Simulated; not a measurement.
# MnPt: one candidate of a structure search, part 2 of 2

Where does this trial cell of MnPt go when cell and atoms are let free?

DFT PBE, scalar-relativistic, plane waves, PAW. Earlier steps stand in the parts before.

## 4. Relaxation on the finer mesh

The end of the coarse run is made exact in the group found at a tolerance of 0.06 Å and reduced to its primitive cell.

Contents of input.yaml:

```yaml
crystal:
  lattice:
    - [3.1200034982, 0.0, 0.0]
    - [0.0, 3.1200034982, 0.0]
    - [0.0, 0.0, 3.1200034982]
  atoms:
    - { symbol: Mn, position: [0.5, 0.5, 0.5], spin: 4.27 }
    - { symbol: Pt, position: [0.0, 0.0, 0.0], spin: 0.45 }
basis:
  ecutwfc: 420
kpoints:
  mp_grid: { grid: [18, 18, 18] }
hamiltonian:
  xc: pbe
scf:
  occupations: { method: gaussian, width: 0.1 }
output:
  forces: true
  stress: true
  eigenvalues: true
  populations: true
  write_density: true
  write_potential: true
  elf: true
  volumetric_format: npy
magnetization:
  spin_polarized: true
relax:
  adjacent_minimum: "off"
  f_tol: 0.01
  max_steps: 80
  cell: { stress_tol: 0.05 }
```

Launch:

```bash
$ dft run input.yaml --threads 1 --pin off --max-ram 2560MiB --backend cpu --events-out ev --progress --plain --runs-dir out
```

What it wrote, cut to the lines that bear on the results:

```text
Warning: RAYON_NUM_THREADS=1 ignored (pool sized by the plan → 1); use --threads N
[...]
Pseudopotentials: kind: paw
Pseudopotential: Mn, paw, valence charge 15, recommended cutoff 420 eV (normal), Mn.paw
Pseudopotential: Pt, paw, valence charge 18, recommended cutoff 420 eV (normal), Pt.paw
Functional definition: PBE
[...]
Crystal: 2 atoms, lattice volume = 30.371 Å³
Basis set: ecut = 420 eV, 619 PW (Γ), exchange–correlation on 48×48×48 points (8 copies of the dense FFT grid, shifted against one another)
Bands: 23, of which v1, the nominal top of the filled ones, is band 17 counted from 1 (16 counted from 0)
Symmetry: 48 space group operations
Space group: Pm-3m (ITA 221), of the structure as read, at distance tolerance 3.1e-5 Å
Magnetic group: BNS 221.92 (UNI 1594), of the structure as read, at distance tolerance 3.1e-5 Å
k-points: 220 of 5832
[...]
Starting moments: Σ|m| = 4.72 μB on 2 of 2 sites
[...]
        0.000000      -0.002615      -0.000000
       -0.000000      -0.000000      -0.002615
  P = ⅓ Tr σ = -0.0026 GPa (-0.026 kbar)
--- Band table (eV; the first three rows and the last of 440) ---
[... band rows left out ...]
[...]
--- Relaxed structure (3 steps of the walk, 3 accepted, 1 SCFs on fresh bases) ---
  F+E_penalty+E_count = -16422.45047937 eV   max|allowed force component| = 8.362e-29 eV/Å   (the final SCF, on the basis selected at the relaxed cell)
  cell:  # Å, volume = 30.4585 Å³
    - [3.122982337510269, 3.209883240645393e-35, 3.209883240645393e-35]
    - [3.209883240645393e-35, 3.122982337510269, -8.024708101613482e-36]
    - [-3.209883240645393e-35, -8.024708101613482e-36, 3.122982337510269]
  atoms:
    - { symbol: Mn, position: [0.49999999999999994, 0.49999999999999994, 0.49999999999999994] }
    - { symbol: Pt, position: [-1.6075118398024011e-37, -4.0187795992135987e-38, 2.3392376021060176e-48] }
--- Löwdin populations: 2 sites ---
  site symbol       q [e]    m [muB]
     0     Mn     14.4574     4.0968
     1     Pt     18.1829     0.3919
  spilling = 0.010902 (of n_electrons = 33.000000)
```

Run time: 2.8 min. Hardware: 1 thread of Intel Xeon at 2.50GHz (Skylake/Cascade Lake), shared host; peak memory 0.57 GiB.

The steps of the relaxation:

```csv
step,E - E(step 1) (eV/cell),largest force component (eV/Å),pressure (GPa),volume (Å³)
1,0.0000,0.0000,0.47,30.37
2,0.0000,0.0000,-0.33,30.52
3,-0.0001,0.0000,0.00,30.46
4,-0.0001,0.0000,0.00,30.46
```

Step 1 is the start. Step 4 repeats the geometry before it on a plane-wave basis chosen anew for that cell, so its energy need not be comparable with the rows above.

|  | before | after | change |
| --- | --- | --- | --- |
| a (Å) | 3.120 | 3.123 | +0.1 % |
| b (Å) | 3.120 | 3.123 | +0.1 % |
| c (Å) | 3.120 | 3.123 | +0.1 % |
| volume (Å³/atom) | 15.19 | 15.23 | +0.3 % |
| shortest distance (Å) | 2.702 | 2.705 | +0.1 % |
| space group (0.01 Å) | Pm-3m | Pm-3m | same |

Forces and stress were held to the start's 48 operations: a distortion of lower symmetry was not tested.

Per atom:

```tsv
atom	moment in the atom's sphere (μB)	Löwdin electrons
Mn1	3.90	14.46
Pt2	0.43	18.18
```

The Löwdin counts miss 0.36 of the 33 electrons, which the atomic orbitals do not span, so they are no charges.

Density in a lattice plane of the grid's cell (edges 3.12 and 3.12 Å, at 0.500 of the third edge), which holds Mn.

Ten even steps from '0' (0.15 e/Å³) to '9' (28.53 e/Å³):
```
000000000000000000000000
000000000000000000000000
000000000000000000000000
000000000000000000000000
000000000000000000000000
000000000001110000000000
000000000122322100000000
000000001234543210000000
000000001357875310000000
000000012468986421000000
000000001357875310000000
000000001234543210000000
000000000122322100000000
000000000001110000000000
000000000000000000000000
000000000000000000000000
000000000000000000000000
000000000000000000000000
000000000000000000000000
000000000000000000000000
```
Columns run along the first of these edges and rows up along the second, over one cell in 24 and 20 even steps from the bottom left corner. Atoms in the plane (fractional): Mn at (0.50, 0.50).

ELF in the same plane.

Ten even steps from ' ' (0.12) to '@' (0.90):
```
......::::::........          ........::::::....
....::::::........              ........::::::..
::::::::......                      ......::::::
::::::......                          ......::::
::::......        ....::::::....        ......::
........        ..----======----..        ......
......        ::--++****##****++--::        ....
....        ..--++**##%%%%%%##**++--..        ..
            ::==**##%%@@@@@@%%##**==::          
            ::==**%%@@@@@@@@@@%%**==::          
            ::==**##%%@@@@@@%%##**==::          
....        ..--++**##%%%%%%##**++--..        ..
......        ::--++****##****++--::        ....
........        ..----======----..        ......
::::......        ....::::::....        ......::
::::::......                          ......::::
::::::::......                      ......::::::
....::::::........              ........::::::..
......::::::........          ........::::::....
........::::::........      ........::::::......
```
Columns run along the first of these edges and rows up along the second, over one cell in 24 and 20 even steps from the bottom left corner. Atoms in the plane (fractional): Mn at (0.50, 0.50).

Both are smooth fields of the valence electrons: close to the nuclei they are not physical.

Spin density (up less down) in a lattice plane of the grid's cell (edges 3.12 and 3.12 Å, at 0.500 of the third edge), which holds Mn.

Ten even steps from ' ' (-0.01 e/Å³) to '@' (8.14 e/Å³):
```
                                                
                                                
                                                
                                                
                                                
                      ......                    
                  ..::::--::::..                
                ..::--==++==--::..              
              ..::--++##%%##++--::..            
              ..::==**%%@@%%**==::..            
              ..::--++##%%##++--::..            
                ..::--==++==--::..              
                  ..::::--::::..                
                      ......                    
                                                
                                                
                                                
                                                
                                                
                                                
```
Columns run along the first of these edges and rows up along the second, over one cell in 24 and 20 even steps from the bottom left corner. Atoms in the plane (fractional): Mn at (0.50, 0.50).

## 5. What came out

What follows sums up all 2 parts. Changes of volume or cell count from the first structure of part 1.

| quantity | value |
| --- | --- |
| symmetry at the end (tolerance 0.05 Å) | space group Pm-3m (No. 221) |
| conventional cell | a = 3.123 Å, b = 3.123 Å, c = 3.123 Å, α = 90.00°, β = 90.00°, γ = 90.00° |
| volume | 15.23 Å³/atom |
| energy over the elements | -0.28 eV/atom |
| gap on the mesh | none (metal) |
| total moment | 4.46 μB/cell |

**Reading.** The space group Pm-3m (No. 221) is kept, and the volume per atom shrinks by 6.2 % from the first guess. A negative formation energy is needed for stability but isn't enough; other structures and compounds were not set against it here. No finished test with a distortion of lower symmetry is shown, so the end may be a saddle point. Spin-orbit coupling is left out for Pt. Other magnetic orders were not searched.
